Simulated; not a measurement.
Born–Oppenheimer molecular dynamics of a periodic cell of 15 atoms, Tl₃Ga₄Te₈ (host TlGaTe2, host structure I4/mcm, one Tl atom removed), cell charge -1. It starts from an unrelaxed structure (largest force component 0.30 eV/Å).

Computed with DFT PBE, scalar-relativistic, plane waves, PAW. Settings: accuracy low, cutoff 420 eV, k mesh 1x1x1, fermi-dirac smearing 0.05 eV, no spin polarisation.

| Item | Value |
| --- | --- |
| ensemble | NVE (velocity Verlet) |
| time step | 3 fs |
| steps asked | 280 |
| starting velocities drawn for | 1000 K |
| seed | 226872 |

First frame:

```xyz
15
Lattice="8.5976 0.0000 0.0000 0.0000 8.5976 0.0000 0.0000 0.0000 7.0023" Properties=species:S:1:pos:R:3
Tl 0.000 0.000 1.751
Tl 0.000 0.000 5.252
Ga 0.000 4.299 1.751
Ga 4.299 0.000 1.751
Te 1.462 5.760 0.000
Te 2.837 1.462 0.000
Te 2.837 7.136 3.501
Te 1.462 2.837 3.501
Tl 4.299 4.299 5.252
Ga 4.299 0.000 5.252
Ga 0.000 4.299 5.252
Te 5.760 1.462 3.501
Te 7.136 5.760 3.501
Te 7.136 2.837 0.000
Te 5.760 7.136 0.000
```

**Question.** What does the run give?

**Answer.** All steps were run.

```json
{
 "steps done": "280",
 "time covered": "840 fs",
 "mean temperature over the second half": "539 K",
 "spread of the potential energy over the second half": "11.6 meV per atom",
 "mean potential energy of the second half above the start": "55.6 meV per atom"
}
```

The conserved energy stayed within 0.069 meV per atom of its start (net change 0.03 meV per atom), so the integration is sound. The temperature averaged 0.54 of the 1000 K drawn at the start: a run that starts near a minimum puts about half its kinetic energy into the potential. A run of 0.84 ps of so small a system gives no equilibrium averages. Limits of this set-up: coarse k mesh, low accuracy level, charged cell in a uniform background, uncorrected.

**Question.** What happens to the structure?

**Answer.** Mean squared displacements from the first frame to the last, about the centre of mass: Tl 0.14 Å², Ga 0.05 Å², Te 0.10 Å². This is one draw of velocities; another would differ in detail.

**Question.** How do temperature and energy run in time?

**Answer.** 
```tsv
time (fs)	T (K)	potential energy less start (eV)	conserved less start (meV/atom)
0.0	1000	0.000	0.00
27.0	836	0.298	0.04
54.0	630	0.671	0.06
81.0	558	0.799	0.02
108.0	405	1.077	0.05
135.0	370	1.141	0.06
162.0	525	0.861	0.03
189.0	600	0.725	0.02
216.0	528	0.855	0.04
243.0	470	0.960	0.04
270.0	394	1.097	0.04
297.0	355	1.168	0.07
324.0	582	0.758	0.02
351.0	701	0.541	0.01
378.0	615	0.697	0.05
405.0	599	0.727	0.03
432.0	543	0.828	0.03
459.0	471	0.957	0.04
486.0	430	1.033	0.04
513.0	403	1.081	0.05
540.0	481	0.940	0.04
567.0	621	0.686	0.02
594.0	633	0.665	0.02
621.0	516	0.876	0.04
648.0	458	0.981	0.02
675.0	380	1.123	0.06
702.0	503	0.899	0.02
729.0	590	0.742	0.04
756.0	649	0.637	0.04
783.0	677	0.586	0.04
810.0	668	0.601	0.04
837.0	628	0.674	0.03
```

The run took 15 min on 1 thread of Arm Neoverse V1, on a shared host, peak memory 0.61 GiB.
